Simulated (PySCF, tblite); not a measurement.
**C₅H₈BrGa: geometry, infrared bands and NMR shifts**

What infrared bands and NMR shifts should C₅H₈BrGa (`[GaH2][C@H]1CC/C1=C/Br`) show?

The runs use tblite 0.8.0 and PySCF 2.14.0, with density-fitted response routines of our own; the level of theory stands in each step. All values are computed, except where a source is named. Atoms count from 0, in the outputs and in this text.

## Step 1: The molecule as given

15 atoms, charge 0, multiplicity 1; geometry from: force field or distance geometry start.

Bonds of the start (Å): Ga0–C1 1.84, C1–C2 1.53, C2–C3 1.53, C3–C4 1.50, C4–C5 1.31, C5–Br6 1.91, C4–C1 1.51, Ga0–H7 1.70, Ga0–H8 1.49, C1–H9 1.13, C2–H10 1.11, C2–H11 1.10, C3–H12 1.11, C3–H13 1.09, C5–H14 1.09.

## Step 2: Optimising the geometry with GFN2-xTB

The job: settings as JSON, then the geometry in Å.

```
{"job": {"kind": "relax", "xc": "GFN2-xTB", "basis": "xTB"}, "charge": 0, "multiplicity": 1}
Ga     1.457100     1.189200    -1.303300
C     -0.050400     0.549500    -0.467700
C     -1.316200    -0.224800    -0.832800
C     -1.434300    -0.371000     0.682200
C      0.054300    -0.550300     0.567000
C      0.972300    -1.319500     1.106400
Br     2.832300    -1.236800     0.666000
H      1.453600     2.884100    -1.447100
H      2.716600     1.112200    -0.504200
H     -0.432600     1.450200     0.105900
H     -1.089600    -1.193400    -1.323300
H     -2.120600     0.366600    -1.294600
H     -1.695500     0.619900     1.117700
H     -1.980500    -1.240400     1.046400
H      0.629100    -2.027600     1.859400
```

Launch:

```console
$ OMP_NUM_THREADS=1 python probes_run.py task.json out
```

The driver reads the jobs from task.json and runs them one after another.

The log of the run:

```text
step      E/eV     max force
  0    -541.78067    3.602
  1    -542.15049    1.995
  2    -542.57360    1.231
  3    -542.74106    1.093
  4    -542.83880    1.053
  5    -542.97101    0.776
  6    -543.07911    1.007
  7    -543.13615    0.777
  8    -543.18399    0.514
  9    -543.22052    0.519
 10    -543.25956    0.648
 11    -543.30178    0.758
 12    -543.34428    0.577
 13    -543.37942    0.505
 14    -543.40674    0.418
 15    -543.42768    0.492
 16    -543.44758    0.438
 17    -543.47141    0.375
 18    -543.49762    0.425
 19    -543.52397    0.425
 20    -543.54600    0.390
 21    -543.56230    0.272
 22    -543.57552    0.277
 23    -543.58794    0.277
 24    -543.60063    0.301
 25    -543.61523    0.343
 26    -543.63092    0.302
 27    -543.64506    0.279
 28    -543.65767    0.305
 29    -543.67212    0.273
 30    -543.69145    0.298
 31    -543.71477    0.379
 32    -543.73811    0.440
 33    -543.76063    0.512
 34    -543.78438    0.504
 35    -543.80951    0.377
 36    -543.83490    0.378
 37    -543.84622    0.224
 38    -543.85336    0.195
 39    -543.86013    0.198
 40    -543.86824    0.182
 41    -543.87542    0.211
 42    -543.88156    0.222
 43    -543.88733    0.212
 44    -543.89431    0.238
 45    -543.90392    0.218
 46    -543.91741    0.373
 47    -543.93470    0.442
 48    -543.94663    0.527
 49    -543.96708    0.339
 50    -543.98499    0.327
 51    -544.00149    0.275
 52    -544.01287    0.311
 53    -544.02837    0.376
 54    -544.04557    0.418
 55    -544.06157    0.352
 56    -544.07458    0.295
 57    -544.08189    0.293
 58    -544.09905    0.288
 59    -544.11607    0.306
 60    -544.12420    0.752
 61    -544.10006    0.734
 62    -544.15412    0.274
 63    -544.16688    0.274
 64    -544.20583    0.422
 65    -544.23163    0.478
 66    -544.26246    0.453
 67    -544.28230    0.651
 68    -544.29891    0.478
 69    -544.32185    0.521
 70    -544.34130    0.429
 71    -544.36795    0.385
 72    -544.38130    0.411
 73    -544.39179    0.268
 74    -544.40122    0.258
 75    -544.41155    0.275
 76    -544.42256    0.322
 77    -544.43437    0.321
 78    -544.44730    0.247
 79    -544.45670    0.197
 80    -544.46269    0.214
 81    -544.46820    0.187
 82    -544.47346    0.168
 83    -544.47789    0.156
 84    -544.48104    0.136
 85    -544.48391    0.122
 86    -544.48671    0.158
 87    -544.48994    0.166
 88    -544.49237    0.130
 89    -544.49452    0.095
 90    -544.49599    0.094
 91    -544.49711    0.094
 92    -544.49831    0.112
 93    -544.50016    0.099
 94    -544.50388    0.142
 95    -544.50917    0.152
 96    -544.51221    0.118
 97    -544.51378    0.101
 98    -544.51483    0.088
 99    -544.51593    0.090
100    -544.51781    0.098
101    -544.51849    0.053
102    -544.51918    0.056
103    -544.51968    0.044
104    -544.52018    0.047
105    -544.52056    0.043
106    -544.52089    0.042
107    -544.52118    0.036
108    -544.52145    0.032
109    -544.52171    0.034
110    -544.52197    0.037
111    -544.52220    0.037
112    -544.52239    0.034
113    -544.52251    0.028
114    -544.52262    0.025
115    -544.52275    0.032
116    -544.52292    0.035
117    -544.52311    0.026
118    -544.52325    0.024
119    -544.52337    0.023
120    -544.52348    0.026
121    -544.52361    0.025
122    -544.52370    0.015
123    -544.52375    0.013
124    -544.52377    0.013
125    -544.52380    0.012
126    -544.52385    0.015
127    -544.52391    0.013
128    -544.52395    0.012
129    -544.52397    0.012
130    -544.52399    0.009
```

Along the way: (not every step is listed)

| step | energy from step 0 (eV) | largest force (eV/Å) |
| --- | --- | --- |
| 0 | 0.0000 | 3.6021 |
| 1 | -0.3698 | 1.9953 |
| 2 | -0.7929 | 1.2305 |
| 3 | -0.9604 | 1.0933 |
| 4 | -1.0581 | 1.0529 |
| 5 | -1.1903 | 0.7763 |
| 6 | -1.2984 | 1.0067 |
| 7 | -1.3555 | 0.7773 |
| 8 | -1.4033 | 0.5137 |
| 19 | -1.7433 | 0.4249 |
| 30 | -1.9108 | 0.2977 |
| 41 | -2.0947 | 0.2109 |
| 52 | -2.2322 | 0.3111 |
| 63 | -2.3862 | 0.2742 |
| 74 | -2.6205 | 0.2582 |
| 85 | -2.7032 | 0.1223 |
| 96 | -2.7315 | 0.1179 |
| 107 | -2.7405 | 0.0359 |
| 118 | -2.7426 | 0.0235 |
| 125 | -2.7431 | 0.0119 |
| 126 | -2.7432 | 0.0146 |
| 127 | -2.7432 | 0.0129 |
| 128 | -2.7433 | 0.0116 |
| 129 | -2.7433 | 0.0117 |
| 130 | -2.7433 | 0.0088 |

Close pairs (by a distance rule), those that changed most:

| bond | before (Å) | after (Å) | change (Å) |
| --- | --- | --- | --- |
| Ga0–Br6 | 3.414 | 2.630 | -0.784 |
| Ga0–C1 | 1.838 | 2.063 | +0.224 |
| Ga0–H7 | 1.701 | 1.561 | -0.140 |
| Ga0–H8 | 1.494 | 1.566 | +0.073 |
| C1–H9 | 1.134 | 1.101 | -0.034 |
| C5–Br6 | 1.913 | 1.947 | +0.034 |
| C1–C2 | 1.528 | 1.553 | +0.024 |
| C3–H12 | 1.113 | 1.089 | -0.024 |

The end geometry stands in the next job.

## Step 3: Infrared spectrum with GFN2-xTB

The job: settings as JSON, then the geometry in Å.

```
{"job": {"kind": "ir", "xc": "GFN2-xTB", "basis": "xTB"}, "charge": 0, "multiplicity": 1}
Ga     1.660325     0.927524    -1.073282
C     -0.165914     0.825317    -0.120062
C     -1.491963     0.241769    -0.678266
C     -1.430897    -0.870258     0.385525
C     -0.058863    -0.384343     0.747367
C      0.986427    -0.893152     1.369898
Br     2.631567     0.139600     1.240019
H      2.448153     2.261785    -1.258938
H      2.068702    -0.296100    -1.961949
H     -0.339705     1.733408     0.477024
H     -1.399530    -0.144094    -1.694253
H     -2.356452     0.900497    -0.618606
H     -2.148758    -0.737131     1.193901
H     -1.479952    -1.898740     0.028683
H      1.072444    -1.798093     1.941028
```

The log of the run:

```text
mode    cm-1     km/mol
  1      65.8      1.12
  2     124.7      1.14
  3     144.5      7.38
  4     187.2      0.59
  5     203.8      0.38
  6     291.2      9.01
  7     358.2     56.99
  8     374.5     21.69
  9     389.7     17.01
 10     516.6    289.82
 11     522.6     76.67
 12     635.3     15.10
 13     674.7     65.46
 14     688.3    302.99
 15     708.1      3.11
 16     791.4     12.22
 17     914.7     34.14
 18     937.8     19.69
 19    1008.7      6.84
 20    1021.5      1.32
 21    1060.9     14.09
 22    1070.9     25.23
 23    1089.8     12.17
 24    1164.1      6.97
 25    1169.9      4.13
 26    1203.3     17.83
 27    1223.2      3.17
 28    1244.3      4.42
 29    1435.9      1.31
 30    1472.1      0.58
 31    1621.1    190.30
 32    1673.4    428.48
 33    1683.8    176.19
 34    2838.8     27.31
 35    2973.9      9.22
 36    2989.4     26.78
 37    2997.5     17.18
 38    3007.6     44.37
 39    3128.1      5.84
```

Which atoms move in the most intense modes:

| cm⁻¹ | km/mol | atoms |
| --- | --- | --- |
| 358 | 57.0 | H7 26 %, H8 23 % |
| 517 | 289.8 | H7 49 %, H8 37 % |
| 523 | 76.7 | C1 32 %, C4 14 %, H8 13 % |
| 675 | 65.5 | H14 50 %, H7 18 %, H8 14 % |
| 688 | 303.0 | H8 35 %, H7 29 %, H14 25 % |
| 1621 | 190.3 | H8 74 %, H7 24 % |
| 1673 | 428.5 | H7 64 %, H8 22 % |
| 1684 | 176.2 | C4 55 %, C5 29 %, H7 10 % |

## Step 4: NMR shieldings: PBE0/pcSseg-1

Same as in step 3 but for these lines:

```diff
@@ -1,2 +1,2 @@
-{"job": {"kind": "ir", "xc": "GFN2-xTB", "basis": "xTB"}, "charge": 0, "multiplicity": 1}
+{"job": {"kind": "nmr", "xc": "PBE0", "basis": "pcSseg-1"}, "charge": 0, "multiplicity": 1}
 Ga     1.660325     0.927524    -1.073282
```

Level: GIAO PBE0/pcSseg-1 NMR shielding, non-relativistic, gas phase.

The log of the run:

```text
coarse grid: 60424 points
cycle   1  E = -4692.8985578787  dE = -8.093e-01  |g| = 1.204e+00  |ddm| = 3.940e+00
cycle   2  E = -4692.8235949120  dE =  7.496e-02  |g| = 1.237e+00  |ddm| = 1.268e+00
cycle   3  E = -4692.9831438197  dE = -1.595e-01  |g| = 2.556e-01  |ddm| = 9.908e-01
cycle   4  E = -4692.9942251140  dE = -1.108e-02  |g| = 1.157e-01  |ddm| = 3.070e-01
cycle   5  E = -4692.9972045765  dE = -2.979e-03  |g| = 1.924e-02  |ddm| = 1.078e-01
cycle   6  E = -4692.9972716752  dE = -6.710e-05  |g| = 4.686e-03  |ddm| = 2.099e-02
cycle   7  E = -4692.9972768021  dE = -5.127e-06  |g| = 1.925e-03  |ddm| = 7.424e-03
final grid: 125384 points
cycle   8  E = -4692.9972749706  dE =  9.639e-07  |g| = 2.767e-03  |ddm| = 5.512e-03
cycle   9  E = -4692.9972723559  dE =  2.615e-06  |g| = 4.210e-03  |ddm| = 7.783e-03
cycle  10  E = -4692.9972768265  dE = -4.471e-06  |g| = 2.083e-04  |ddm| = 4.763e-03
cycle  11  E = -4692.9972768364  dE = -9.910e-09  |g| = 3.503e-05  |ddm| = 2.069e-04
cycle  12  E = -4692.9972768368  dE = -3.456e-10  |g| = 1.099e-05  |ddm| = 5.062e-05
converged SCF energy = -4692.9972768368

GIAO shielding tensors (ppm)
atom      isotropic    diamagn.    paramagn.     s11        s22        s33       span
  0 Ga    1355.593    2635.467   -1279.874   1266.624   1385.647   1414.508    147.884
  1 C      142.579     251.078    -108.499    111.999    147.710    168.028     56.029
  2 C      167.774     249.200     -81.426    153.256    171.136    178.928     25.672
  3 C      157.458     247.763     -90.305    146.933    152.179    173.262     26.329
  4 C       15.575     259.446    -243.871    -88.451     -7.425    142.601    231.052
  5 C       71.201     251.136    -179.935    -12.233     78.946    146.891    159.125
  6 Br    2219.434    3125.259    -905.825   1740.148   1975.419   2942.736   1202.588
  7 H       26.034      27.435      -1.401     19.263     21.888     36.950     17.687
  8 H       26.350      27.431      -1.081     20.271     22.721     36.057     15.787
  9 H       27.975      30.543      -2.568     24.021     28.185     31.719      7.698
 10 H       29.411      29.932      -0.521     25.518     28.105     34.611      9.093
 11 H       29.483      29.394       0.089     25.890     26.469     36.091     10.201
 12 H       28.585      28.524       0.061     24.917     26.542     34.295      9.378
 13 H       28.797      29.251      -0.453     25.033     26.363     34.997      9.964
 14 H       25.835      30.845      -5.011     20.489     26.997     30.017      9.528
```

It took 91 s on 1 thread of Arm Neoverse N1, shared host; peak memory 0.91 GiB.

The references, computed at this level on geometries of the same kind, shield at (ppm): 1H TMS 31.72, 13C TMS 186.9, 79Br HBr 2622. Their shielding less the atom's gives the shift. The references are single molecules in the gas phase. Atoms listed in one row are averaged.

| atoms | environment | σ (ppm) | δ (ppm) |
| --- | --- | --- | --- |
| C4 | fully substituted alkene carbon | 15.6 | 171.4 |
| C5 | alkene CH | 71.2 | 115.7 |
| C1 | allylic sp3 CH bonded to Ga | 142.6 | 44.3 |
| C3 | allylic sp3 CH2 | 157.5 | 29.5 |
| C2 | sp3 CH2 in a ring | 167.8 | 19.2 |
| H14 | hydrogen on an alkene CH | 25.83 | 5.88 |
| H7, H8 |  | 26.19 | 5.53 |
| H9 | hydrogen on an allylic sp3 CH bonded to Ga | 27.97 | 3.74 |
| H12 | hydrogen on an allylic sp3 CH2 | 28.58 | 3.13 |
| H13 | hydrogen on an allylic sp3 CH2 | 28.80 | 2.92 |
| H10 | hydrogen on an sp3 CH2 in a ring | 29.41 | 2.31 |
| H11 | hydrogen on an sp3 CH2 in a ring | 29.48 | 2.23 |
| Ga0 |  | 1356 | – |
| Br6 |  | 2219 | 403 |

The run also stored atomic charges by several schemes (e):

| atoms | Mulliken | IAO | Hirshfeld | ESP fit |
| --- | --- | --- | --- | --- |
| Ga0 | 0.59 | 0.36 | 0.28 | 0.50 |
| C1 | -0.55 | -0.39 | -0.15 | -0.31 |
| C2 | -0.14 | -0.25 | -0.07 | 0.08 |
| C3 | -0.11 | -0.27 | -0.06 | -0.33 |
| C4 | -0.14 | 0.04 | 0.00 | 0.36 |
| C5 | -0.09 | -0.27 | -0.07 | -0.61 |
| Br6 | -0.14 | 0.15 | 0.11 | 0.07 |

Mayer bond orders: Ga0–C1 0.68, C1–C2 1.00, C2–C3 1.05, C3–C4 1.03, C4–C5 1.74, C5–Br6 0.97, C4–C1 1.01.

Ring of atoms C1, C2, C3, C4: NICS(0) 2.6, NICS(1) -0.6, NICS(1)zz 2.8 ppm (means of both faces).

Orbitals, density, ELF and potential are computed afterwards from the orbital file.

Frontier orbitals at PBE0/pcSseg-1, with the share of their density that lies nearest to each atom:

| orbital | energy (eV) | lies on |
| --- | --- | --- |
| HOMO | -6.72 | C1, C5 about 21 % each; Br6 13 %; C4 11 % |
| LUMO | -0.66 | Br6 41 %; C5 30 %; H14 8 % |

ELF in a plane through or near 6 of the atoms.

Ten even steps from '0' (0.00) to '9' (1.00):
```
0000000000000000000000000000
0000000000000000000000000000
0000000000000000000000000000
0000000000000000000000000000
0000023200000000000000000000
0001799730000000135410000000
0007999842122113578730000000
0018999423157666127510000000
0005887166358677247300000000
0000112123156652587531000000
0000001111114765733764000000
0000026786215533955875100000
0000158635556885433331000000
0000268734661242000000000000
0000258886249997100000000000
0000036763029999300000000000
0000001220007997100000000000
0000000000000100000000000000
0000000000000000000000000000
0000000000000000000000000000
```
The map spans 11.6 Å across and 10.9 Å up, centred on the molecule. Atoms in the plane (x, y in Å): Ga0 (-2.0, 0.8), C2 (1.2, 1.1), C3 (1.7, -0.3), C4 (0.3, -0.8), C5 (-0.4, -1.9), H14 (-0.1, -2.8).

On the surface of density 0.002 e/bohr³ the electrostatic potential runs from -0.76 to 1.36 V.

## Step 5: Results

```
                                                              quantity                                         value
                             strongest single infrared mode (GFN2-xTB)                         1673 cm⁻¹, 428 km/mol
                                          zero-point energy (GFN2-xTB)                                 65.2 kcal/mol
                                13C shifts against TMS (PBE0/pcSseg-1)            171.4, 115.7, 44.3, 29.5, 19.2 ppm
1H shifts against TMS (PBE0/pcSseg-1, means over atoms taken as alike)  5.88, 5.53, 3.74, 3.13, 2.92, 2.31, 2.23 ppm
                               79Br shifts against HBr (PBE0/pcSseg-1)                                       403 ppm
                                      shieldings of Ga (PBE0/pcSseg-1)                                Ga0 1355.6 ppm
                                 surface potential, least and greatest                            -0.76 V and 1.36 V
```

In words: Over 130 steps the energy fell by 2.743 eV; of the close pairs, Ga0–Br6 changed most, 3.414 to 2.630 Å. No mode is imaginary among the 39: a minimum at this level. The strongest single mode, at 1673 cm⁻¹, moves mainly H7. Unscaled tight-binding wavenumbers are off by several per cent, some by more. Its intensities can rank the bands wrongly. C5 stands next to heavy halogen, whose spin-orbit shielding this run leaves out, so the computed shift lies too far downfield, most of all for carbon beside Br or I. H14 (hydrogen on an alkene CH) lies farthest downfield among hydrogen, at 5.88 ppm; olefinic region. At PBE0/pcSseg-1: The largest span, 1203 ppm, is at Br6, where the paramagnetic term is -906 ppm. By nearest atom (PBE0/pcSseg-1), the HOMO sits on C1, C5 about 21 % each; Br6 13 % and the LUMO on Br6 41 %; C5 30 %. Spin-orbit coupling is left out, which matters for shieldings and couplings at and beside the heavy atoms.
